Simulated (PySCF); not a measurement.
# One shape, several levels: CSe (SMILES [C][Se])

We compute a comparison of 5 runs (BCCD(T)/STO-6G, CCSDT(Q)/STO-6G, CCSDTQ/STO-6G, NEVPT2(2,2)/STO-6G, QCISD(T)/STO-6G) of CSe. 

Program for the calculation: PySCF 2.14.0.

13 further runs of the same task are left out: 7 that didn't finish, 6 set aside as unsound or not needed.

## (1) The structure to begin with

The species is CSe (2 atoms), meant as a singlet with charge 0. SMILES: `[C][Se]`. Geometry: a GFN2-xTB relaxation, a rough one for these elements and not checked as a minimum.

Bond lengths: C1–Se2 1.654 Å.

## (2) The energy at BCCD(T)/STO-6G (run 1)

The input, calc.py:

```python
# CSe
from pyscf import gto, cc
from pyscf.cc.bccd import bccd_kernel_

system = gto.M(
    atom=[
    ('C', (0.000000, 0.000000, 0.000000)),
    ('Se', (0.000000, 0.000000, 1.654260)),
],
    max_memory=1860,
    verbose=3,
    basis='sto-6g',
)

myscf = system.RHF()
myscf.conv_tol = 1e-10
myscf.kernel()
if not myscf.converged:
    myscf = myscf.newton().run(myscf.mo_coeff, myscf.mo_occ)

mycc = cc.CCSD(myscf, frozen=10).run()
mycc = bccd_kernel_(mycc, diis=True)
e_t = mycc.ccsd_t()
etot = mycc.e_tot + e_t
print('E(%s) = %.9f' % ('BCCD(T)', etot))
```

Command:

```console
OMP_NUM_THREADS=1 python calc.py
```

Log:

```text
converged SCF energy = -2425.33952555861
E(CCSD) = -2425.455281947526  E_corr = -0.1157563889211263
BCCD loop starts.

[... 23 lines left out ...]
CCSD converged
[... 25 lines left out ...]
CCSD converged
[... 23 lines left out ...]
CCSD converged
[... 22 lines left out ...]
CCSD converged
[... 3 lines left out ...]
******** <class 'pyscf.cc.ccsd.CCSD'> ********
CC2 = 0
CCSD nocc = 10, nmo = 13
frozen orbitals 10
max_cycle = 50
direct = 0
conv_tol = 1e-07
conv_tol_normt = 1e-05
diis_space = 6
diis_start_cycle = 0
diis_start_energy_diff = 1e+09
Init E_corr(CCSD) = -0.122350491879747
cycle = 1  E_corr(CCSD) = -0.122349125287484  dE = 1.36659226e-06  norm(t1,t2) = 1.94882e-05
cycle = 2  E_corr(CCSD) = -0.122349991958918  dE = -8.66671434e-07  norm(t1,t2) = 7.25091e-06
cycle = 3  E_corr(CCSD) = -0.12234947442863  dE = 5.17530287e-07  norm(t1,t2) = 4.50542e-06
cycle = 4  E_corr(CCSD) = -0.122349706293815  dE = -2.31865185e-07  norm(t1,t2) = 2.55172e-06
cycle = 5  E_corr(CCSD) = -0.122349717163332  dE = -1.08695163e-08  norm(t1,t2) = 2.76949e-07
CCSD converged
E(CCSD) = -2425.453268837726  E_corr = -0.1223497171633315
BCC iter:    4  E:   -2425.453268837726  dE:   -1.664e-07  |t1|:    3.767e-07
CCSD(T) correction = -0.0108415282232878
E(BCCD(T)) = -2425.464110366
```

Wall time 2.1 s (1 thread of AMD EPYC 7R43 (Zen 3), shared host); peak memory 0.11 GiB.

## (3) A single-point energy at CCSDT(Q)/STO-6G (run 2)

The input, mol.xyz:

```xyz
2

C      0.000000     0.000000     0.000000
Se     0.000000     0.000000     1.654260
```

The input, job.py:

```python
from pyscf import gto, scf, cc

mol = gto.Mole()
mol.atom = 'mol.xyz'
mol.max_memory = 1860
mol.basis = 'sto-6g'
mol.verbose = 3
mol.build()

hf = scf.RHF(mol)
hf.conv_tol = 1e-10
hf.kernel()
if not hf.converged:
    hf = hf.newton().run(hf.mo_coeff, hf.mo_occ)

mycc = cc.CCSDT(hf, frozen=10)
mycc.kernel()
e_bracket, e_q = mycc.ccsdt_q()
etot = mycc.e_tot + e_q
print('E(%s) = %.9f' % ('CCSDT(Q)', etot))
```

Command:

```console
OMP_NUM_THREADS=1 python job.py
```

Log:

```text
converged SCF energy = -2425.33952555861
_make_eris_incore_RCCSDT

WARN: A large `blksize` is being used, which may cause large memory consumption
      for storing contraction intermediates. If memory is sufficient, consider using
      `pyscf.cc.rccsdt_highm.RCCSDT` instead.

RCCSDT converged
E(RCCSDT) = -2425.465425480066   E_corr = -0.125899921461079
E_corr(same-spin) = -0.0247810616643235
E_corr(oppo-spin) = -0.101118859796755
_make_eris_incore_RCCSDT
E(CCSDT(Q)) = -2425.465043500
```

It took 6.3 s on 1 thread of AMD EPYC 7R43 (Zen 3), shared host; peak memory 0.1 GiB.

## (4) A single-point energy at CCSDTQ/STO-6G (run 3)

The input, job.py:

```python
from pyscf import gto, cc

molecule = gto.Mole()
molecule.atom = [
    ('C', (0.000000, 0.000000, 0.000000)),
    ('Se', (0.000000, 0.000000, 1.654260)),
]
molecule.verbose = 3
molecule.max_memory = 1860
molecule.basis = 'sto-6g'
molecule.spin = 0
molecule.charge = 0
molecule.build()

myscf = molecule.RHF()
myscf.conv_tol = 1e-10
myscf.kernel()
if not myscf.converged:
    myscf = myscf.newton().run(myscf.mo_coeff, myscf.mo_occ)

mycc = cc.CCSDTQ(myscf, frozen=10)
mycc.kernel()
e_tot = mycc.e_tot
print(f'total energy: {e_tot:.8f} hartree')
```

Command:

```console
OMP_NUM_THREADS=1 python job.py
```

Log:

```text
converged SCF energy = -2425.33952555861
_make_eris_incore_RCCSDTQ
RCCSDTQ converged
E(RCCSDTQ) = -2425.465172548877   E_corr = -0.1256469902717111
E_corr(same-spin) = -0.0247861911230468
E_corr(oppo-spin) = -0.100860799148664
total energy: -2425.46517255 hartree
```

Run time: 12 s. Hardware: 1 thread of AMD EPYC 7R43 (Zen 3), shared host; peak memory 0.14 GiB.

Run 4 isn't shown in full; the table further down has it.

## (5) A single-point energy at QCISD(T)/STO-6G (run 5)

The input, input.py:

```python
from pyscf import gto, cc

mol = gto.M(
    atom='''
C    0.000000   0.000000   0.000000
Se   0.000000   0.000000   1.654260
''',
    verbose=3,
    charge=0,
    basis='sto-6g',
    max_memory=1860,
)

mf = mol.RHF()
mf.conv_tol = 1e-10
mf.kernel()
if not mf.converged:
    mf = mf.newton().run(mf.mo_coeff, mf.mo_occ)

mycc = cc.QCISD(mf, frozen=10)
mycc.kernel()
e_t = mycc.qcisd_t()
energy = mycc.e_tot + e_t
print('Final energy', energy)
```

Command:

```console
OMP_NUM_THREADS=1 python input.py
```

Log:

```text
converged SCF energy = -2425.33952555861
E(QCISD) = -2425.460634895625  E_corr = -0.1211093370196229
QCISD(T) correction = -0.00474729637250452
Final energy -2425.4653821919974
```

It took 1.6 s on 1 thread of AMD EPYC 7R43 (Zen 3), shared host; peak memory 0.11 GiB.

## (6) Overview of the runs

| run | level | frozen core orbitals | active selection | energy (Eh) | correlation energy (mEh) | wall time |
| --- | --- | --- | --- | --- | --- | --- |
| 1 | BCCD(T)/STO-6G | 10 | – | -2425.464110 | -124.6 | 2.1 s |
| 2 | CCSDT(Q)/STO-6G | 10 | – | -2425.465044 | -125.5 | 6.3 s |
| 3 | CCSDTQ/STO-6G | 10 | – | -2425.465173 | -125.6 | 12 s |
| 4 | NEVPT2(2,2)/STO-6G | – | mp2 natural orbitals | -2425.444858 | – | 1.5 s |
| 5 | QCISD(T)/STO-6G | 10 | – | -2425.465382 | -125.9 | 1.6 s |

## (7) What came out

| quantity | value |
| --- | --- |
| run 5: total energy | -2425.46538 Eh |
| run 5: dipole moment (Hartree–Fock density) | 0.24 D |
| run 5: HOMO energy (Hartree–Fock orbitals) | -9.40 eV |
| run 5: LUMO energy (Hartree–Fock orbitals) | 5.47 eV |
| run 5: HOMO–LUMO gap (Hartree–Fock orbitals) | 14.87 eV |
| run 5: correlation energy (10 core orbitals frozen) | -125.9 mEh |
| run 5: (T) correction | -4.75 mEh |
| run 5: T1 diagnostic | 0.026 |

**Reading.** In runs 1, 2, 3, 4, 5 the basis is minimal, so the values are rough. All runs together took 24 s, the longest 12 s.
